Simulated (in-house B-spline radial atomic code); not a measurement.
# Lv⁸⁴⁺: excited configurations

Wanted: excitation energies of Lv⁸⁴⁺ as differences of total energies (ΔSCF).

Program: in-house B-spline radial atomic code version 1. Level of theory: Dirac-Hartree-Fock, average of configuration, Fermi nucleus, basis-set limit. These are calculated values, not measurements, unless marked.

**1. Starting point**

```
element       : livermorium (Z = 116)
charge        : +84
electrons     : 32
configuration : [Ar] 3d10 4s2 4p2
Hamiltonian   : Dirac-Coulomb
nucleus       : Fermi, rms radius 6.123 fm
```

Outer shells as boxes (Hund's rule):

[Ar] 3d10 4s2 4p2
```
[Ar] core
3d [↑↓][↑↓][↑↓][↑↓][↑↓]
4s [↑↓]
4p [↑ ][↑ ][  ]
```

The boxes draw the filling by Hund's rule, which heavy ions in jj coupling don't follow; these runs average over all states of the configuration.

The configuration is taken from the isoelectronic series, and need not be the lowest at this charge.

Input settings:

```ini
Z = 116
electrons = 32.0
configuration = [Ar] 3d10 4s2 4p2
hamiltonian = dirac
method = hf
spin_polarised = False
nucleus = fermi
rms_radius = 6.122588435307758
mass_number = 293
atomic_mass = 293.204583
speed_of_light = 137.035999084
```

This reference run was done before. Its total energy is -44776.352353 hartree, and its levels are (the highest eight at most):

```
orbital  occupation  energy (eV)  <r> (bohr)
  3s1/2           2     -18043.0     0.09848
  3p1/2           2     -17550.0     0.09059
  3p3/2           4     -14145.0      0.1139
  3d3/2           4     -13401.4     0.09679
  3d5/2           6     -12839.3      0.1030
  4s1/2           2     -8785.63      0.1979
  4p1/2    0.666667     -8568.46      0.1917
  4p3/2     1.33333     -7365.83      0.2247
```

**2. Run with [Ar] 3d10 4s2 4p1 7d1**

Settings: those of step 1 with these lines changed.

```diff
@@ -2,3 +2,3 @@
 electrons = 32.0
-configuration = [Ar] 3d10 4s2 4p2
+configuration = [Ar] 3d10 4s2 4p1 7d1
 hamiltonian = dirac
```

From the run's result record (rounded, not every field):

```text
{
  "status": "converged",
  "scf [iteration, energy, orbital gradient]": [
    [1, -44418.056851, 17.6],
    [2, -44568.3057287, 1.5],
    [3, -44569.4620353, 0.68],
    [4, -44569.6975856, 0.308],
    [5, -44569.7569515, 0.0295],
    [6, -44569.7575563, 0.000126],
    [7, -44569.7575563, 1.68e-06],
    [8, -44569.7575563, 2.78e-08]
  ],
  "energy [hartree]": {"total": -44569.7575563, "kinetic": 69522.0643987, "nuclear": -119339.966388, "coulomb": 5710.88451033, "exact_exchange": -462.740076982},
  "breit [hartree]": {"gaunt": 93.19906, "retardation": -8.745831, "frequency_dependence": -2.837537},
  "qed [hartree]": {"uehling": -40.56689, "wichmann_kroll": 2.602603},
  "recoil [hartree]": 0.04190342,
  "orbitals [hartree, bohr; first row names the columns]": [
    ["name", "occ", "eps", "<r>"],
    ["1s1/2", 2.0, -8036.9772, 0.0091497],
    ["2s1/2", 2.0, -1858.2175, 0.037393],
    ["2p1/2", 2.0, -1820.9738, 0.028633],
    ["2p3/2", 4.0, -1328.8779, 0.042665],
    ["3s1/2", 2.0, -666.45928, 0.098423],
    ["3p1/2", 2.0, -648.38093, 0.090542],
    ["3p3/2", 4.0, -523.06124, 0.1138],
    ["3d3/2", 4.0, -495.91529, 0.096683],
    ["3d5/2", 6.0, -475.208, 0.10289],
    ["4s1/2", 2.0, -325.13805, 0.19744],
    ["4p1/2", 0.33333, -317.45863, 0.19124],
    ["4p3/2", 0.66667, -273.04194, 0.224],
    ["7d3/2", 0.4, -79.581662, 0.76501],
    ["7d5/2", 0.6, -78.289377, 0.77835]
  ],
  "sum_r [bohr^k]": {"-1": 1030.089, "1": 3.539181, "2": 1.04745},
  "energy_minus_base [hartree]": 206.594796
}
```

Wall time 0.84 s (1 thread, shared host).

energy_minus_base is the energy less that of the reference run.

**3. Configuration [Ar] 3d9 4s2 4p2 7g1**

Settings: those of step 2 with these lines changed.

```diff
@@ -2,3 +2,3 @@
 electrons = 32.0
-configuration = [Ar] 3d10 4s2 4p1 7d1
+configuration = [Ar] 3d9 4s2 4p2 7g1
 hamiltonian = dirac
```

Main fields:

```text
{
  "status": "converged",
  "scf [iteration, energy, orbital gradient]": [
    [1, -44222.23838, 17.4],
    [2, -44370.0328665, 1.44],
    [3, -44370.9966157, 0.655],
    [4, -44371.1958073, 0.298],
    [5, -44371.2470663, 0.0263],
    [6, -44371.2475156, 0.0001],
    [7, -44371.2475156, 2.06e-06],
    [8, -44371.2475156, 2.5e-08]
  ],
  "energy [hartree]": {"total": -44371.2475156, "kinetic": 69390.9861162, "nuclear": -118909.218684, "coulomb": 5597.85998672, "exact_exchange": -450.874934871},
  "breit [hartree]": {"gaunt": 92.87538, "retardation": -8.709416, "frequency_dependence": -2.86036},
  "qed [hartree]": {"uehling": -40.61472, "wichmann_kroll": 2.606177},
  "recoil [hartree]": 0.04185327,
  "orbitals [hartree, bohr; first row names the columns]": [
    ["name", "occ", "eps", "<r>"],
    ["1s1/2", 2.0, -8041.1757, 0.0091501],
    ["2s1/2", 2.0, -1862.8765, 0.037387],
    ["2p1/2", 2.0, -1825.6195, 0.028628],
    ["2p3/2", 4.0, -1333.4656, 0.042643],
    ["3s1/2", 2.0, -669.5123, 0.098232],
    ["3p1/2", 2.0, -651.59487, 0.090341],
    ["3p3/2", 4.0, -525.64996, 0.1135],
    ["3d3/2", 3.6, -499.24499, 0.09635],
    ["3d5/2", 5.4, -478.38053, 0.10251],
    ["4s1/2", 2.0, -326.57834, 0.19688],
    ["4p1/2", 0.66667, -318.73756, 0.19061],
    ["4p3/2", 1.3333, -273.94793, 0.22328],
    ["7g7/2", 0.44444, -74.921131, 0.7309],
    ["7g9/2", 0.55556, -74.690943, 0.73379]
  ],
  "sum_r [bohr^k]": {"-1": 1026.377, "1": 3.603521, "2": 1.020664},
  "energy_minus_base [hartree]": 405.104837
}
```

It took 1.1 s on 1 thread, shared host.

**4. Run with [Ne] 3s2 3p5 3d10 4s2 4p2 6p1**

Settings: those of step 3 with these lines changed.

```diff
@@ -2,3 +2,3 @@
 electrons = 32.0
-configuration = [Ar] 3d9 4s2 4p2 7g1
+configuration = [Ne] 3s2 3p5 3d10 4s2 4p2 6p1
 hamiltonian = dirac
```

Main fields:

```text
{
  "status": "converged",
  "scf [iteration, energy, orbital gradient]": [
    [1, -44177.7461192, 17.8],
    [2, -44330.6267604, 1.61],
    [3, -44331.6212199, 0.732],
    [4, -44331.8268783, 0.333],
    [5, -44331.8798289, 0.0314],
    [6, -44331.8802922, 0.000151],
    [7, -44331.8802922, 2.49e-06],
    [8, -44331.8802922, 2.42e-08]
  ],
  "energy [hartree]": {"total": -44331.8802922, "kinetic": 69179.6490459, "nuclear": -118680.797579, "coulomb": 5617.88819215, "exact_exchange": -448.619951353},
  "breit [hartree]": {"gaunt": 92.18382, "retardation": -8.63196, "frequency_dependence": -2.795977},
  "qed [hartree]": {"uehling": -40.53086, "wichmann_kroll": 2.599423},
  "recoil [hartree]": 0.04213001,
  "orbitals [hartree, bohr; first row names the columns]": [
    ["name", "occ", "eps", "<r>"],
    ["1s1/2", 2.0, -8042.1929, 0.009149],
    ["2s1/2", 2.0, -1862.1784, 0.03738],
    ["2p1/2", 2.0, -1825.1204, 0.028638],
    ["2p3/2", 4.0, -1332.6024, 0.042674],
    ["3s1/2", 2.0, -668.25486, 0.098255],
    ["3p1/2", 1.6667, -650.86505, 0.090326],
    ["3p3/2", 3.3333, -525.11839, 0.11346],
    ["3d3/2", 4.0, -498.07976, 0.096415],
    ["3d5/2", 6.0, -477.27735, 0.10257],
    ["4s1/2", 2.0, -326.02447, 0.19696],
    ["4p1/2", 0.66667, -318.15074, 0.1907],
    ["4p3/2", 1.3333, -273.39939, 0.2234],
    ["6p1/2", 0.33333, -124.44348, 0.5004],
    ["6p3/2", 0.66667, -113.0901, 0.552]
  ],
  "sum_r [bohr^k]": {"-1": 1024.406, "1": 3.401065, "2": 0.7332762},
  "energy_minus_base [hartree]": 444.47206
}
```

Run time: 0.93 s. Hardware: 1 thread, shared host.

Radial density 4πr²n(r) and radial functions P(r) = rR(r):

```
r (bohr)      4πr²n    3p3/2    4p3/2    6p3/2
 0.00103      95.87   0.0301   0.0190   0.0099
 0.00153      132.8   0.0598   0.0377   0.0197
 0.00227      172.7   0.1168   0.0737   0.0386
 0.00338      206.4   0.2249   0.1417   0.0741
 0.00503      219.2   0.4184   0.2631   0.1373
 0.00747      203.6   0.7379   0.4622   0.2406
  0.0111      177.5   1.2053   0.7492   0.3880
  0.0165      183.4   1.7389   1.0625   0.5443
  0.0246      221.7   2.0186   1.1799   0.5870
  0.0365      211.8   1.4466   0.7084   0.3084
  0.0543      174.3  -0.3846  -0.5310  -0.3510
  0.0808      200.3  -2.6076  -1.5976  -0.7682
   0.120      137.7  -3.1379  -0.6157   0.0612
   0.179      51.40  -1.6090   1.9298   0.9635
   0.266      17.14  -0.3036   2.2361  -0.6639
   0.395      1.075  -0.0144   0.6411  -0.5073
   0.588      3.089   0.0000   0.0375   1.7678
   0.874     0.2404   0.0000   0.0007   0.5562
    1.30  0.0001317   0.0000   0.0000   0.0136
    1.93  3.793e-10   0.0000   0.0000   0.0000
```

On the record's full grid the radial density has clear maxima near r = 0.0050, 0.030, 0.081, 0.59 bohr.

**5. Configuration [Ar] 3d9 4s2 4p2 6f1**

Settings: those of step 4 with these lines changed.

```diff
@@ -2,3 +2,3 @@
 electrons = 32.0
-configuration = [Ne] 3s2 3p5 3d10 4s2 4p2 6p1
+configuration = [Ar] 3d9 4s2 4p2 6f1
 hamiltonian = dirac
```

Main fields:

```text
{
  "status": "converged",
  "scf [iteration, energy, orbital gradient]": [
    [1, -44251.9450004, 17.4],
    [2, -44399.6067256, 1.45],
    [3, -44400.5739144, 0.656],
    [4, -44400.7737602, 0.298],
    [5, -44400.8251642, 0.0264],
    [6, -44400.8256164, 0.000102],
    [7, -44400.8256164, 2.05e-06],
    [8, -44400.8256164, 2.58e-08]
  ],
  "energy [hartree]": {"total": -44400.8256164, "kinetic": 69421.1155689, "nuclear": -118988.339293, "coulomb": 5617.57285405, "exact_exchange": -451.174746118},
  "breit [hartree]": {"gaunt": 92.90186, "retardation": -8.716341, "frequency_dependence": -2.859922},
  "qed [hartree]": {"uehling": -40.61384, "wichmann_kroll": 2.606122},
  "recoil [hartree]": 0.04186552,
  "orbitals [hartree, bohr; first row names the columns]": [
    ["name", "occ", "eps", "<r>"],
    ["1s1/2", 2.0, -8040.4867, 0.0091501],
    ["2s1/2", 2.0, -1862.1814, 0.037388],
    ["2p1/2", 2.0, -1824.9253, 0.028628],
    ["2p3/2", 4.0, -1332.7723, 0.042643],
    ["3s1/2", 2.0, -668.88559, 0.098243],
    ["3p1/2", 2.0, -650.95775, 0.090351],
    ["3p3/2", 4.0, -525.05066, 0.11352],
    ["3d3/2", 3.6, -498.61858, 0.096367],
    ["3d5/2", 5.4, -477.76273, 0.10253],
    ["4s1/2", 2.0, -326.07942, 0.19693],
    ["4p1/2", 0.66667, -318.23202, 0.19067],
    ["4p3/2", 1.3333, -273.47319, 0.22335],
    ["6f5/2", 0.42857, -104.81458, 0.53583],
    ["6f7/2", 0.57143, -104.04024, 0.54072]
  ],
  "sum_r [bohr^k]": {"-1": 1027.059, "1": 3.410151, "2": 0.7426244},
  "energy_minus_base [hartree]": 375.526736
}
```

Wall time 1 s (1 thread, shared host).

**6. Run with [Ar] 3d10 4s1 4p2 6d1**

Settings: those of step 5 with these lines changed.

```diff
@@ -2,3 +2,3 @@
 electrons = 32.0
-configuration = [Ar] 3d9 4s2 4p2 6f1
+configuration = [Ar] 3d10 4s1 4p2 6d1
 hamiltonian = dirac
```

Main fields:

```text
{
  "status": "converged",
  "scf [iteration, energy, orbital gradient]": [
    [1, -44410.2944855, 17.6],
    [2, -44560.4354912, 1.57],
    [3, -44561.6455246, 0.702],
    [4, -44561.8908091, 0.316],
    [5, -44561.9521936, 0.0307],
    [6, -44561.9528496, 0.000139],
    [7, -44561.9528496, 6.56e-07]
  ],
  "energy [hartree]": {"total": -44561.9528496, "kinetic": 69408.4859211, "nuclear": -119229.779753, "coulomb": 5718.09675123, "exact_exchange": -458.755768926},
  "breit [hartree]": {"gaunt": 93.23445, "retardation": -8.761158, "frequency_dependence": -2.876631},
  "qed [hartree]": {"uehling": -40.33661, "wichmann_kroll": 2.590198},
  "recoil [hartree]": 0.04157856,
  "orbitals [hartree, bohr; first row names the columns]": [
    ["name", "occ", "eps", "<r>"],
    ["1s1/2", 2.0, -8036.59, 0.0091498],
    ["2s1/2", 2.0, -1857.7052, 0.037399],
    ["2p1/2", 2.0, -1820.6334, 0.028632],
    ["2p3/2", 4.0, -1328.5088, 0.042664],
    ["3s1/2", 2.0, -665.97073, 0.0985],
    ["3p1/2", 2.0, -648.08873, 0.090537],
    ["3p3/2", 4.0, -522.74167, 0.11378],
    ["3d3/2", 4.0, -495.58382, 0.096685],
    ["3d5/2", 6.0, -474.87335, 0.10288],
    ["4s1/2", 1.0, -325.23166, 0.19736],
    ["4p1/2", 0.66667, -316.81621, 0.19123],
    ["4p3/2", 1.3333, -272.37971, 0.22414],
    ["6d3/2", 0.4, -109.6967, 0.5453],
    ["6d5/2", 0.6, -107.60771, 0.55673]
  ],
  "sum_r [bohr^k]": {"-1": 1029.131, "1": 3.334098, "2": 0.7273452},
  "energy_minus_base [hartree]": 214.399503
}
```

Run time: 0.77 s. Hardware: 1 thread, shared host.

**7. All configurations in order**

| net move | configuration | energy above the reference (eV) | largest <r> (bohr) |
| --- | --- | --- | --- |
| 4p → 7d | [Ar] 3d10 4s2 4p1 7d1 | 5621.73 | 0.778 |
| 4s → 6d | [Ar] 3d10 4s1 4p2 6d1 | 5834.11 | 0.557 |
| 3d → 6f | [Ar] 3d9 4s2 4p2 6f1 | 10218.6 | 0.541 |
| 3d → 7g | [Ar] 3d9 4s2 4p2 7g1 | 11023.5 | 0.734 |
| 3p → 6p | [Ne] 3s2 3p5 3d10 4s2 4p2 6p1 | 12094.7 | 0.552 |

Quantum defects of the promoted electron, δ = n − ζ/√(−2ε) with ζ = 85 and ε its orbital energy in hartree:

| promotion | δ |
| --- | --- |
| 4p → 7d | 0.229 |
| 4s → 6d | 0.228 |
| 3d → 6f | 0.117 |
| 3d → 7g | 0.050 |
| 3p → 6p | 0.440 |

What this shows: At the bottom stands 4p → 7d (5621.73 eV), at the top 3p → 6p (12094.7 eV). Koopmans' estimate of the ionisation threshold is 7365.83 eV; 3 configurations exceed it by over 2 % and could autoionise. Of those tabulated, the defect is largest for 6p (0.44) and least for 7g (0.05); at this charge much of the defect is relativistic. Two partly filled shells share a symmetry and can mix in the average, which may lower the energy, for: 3p → 6p. These are averages over configurations, without correlation, not spectroscopic levels.
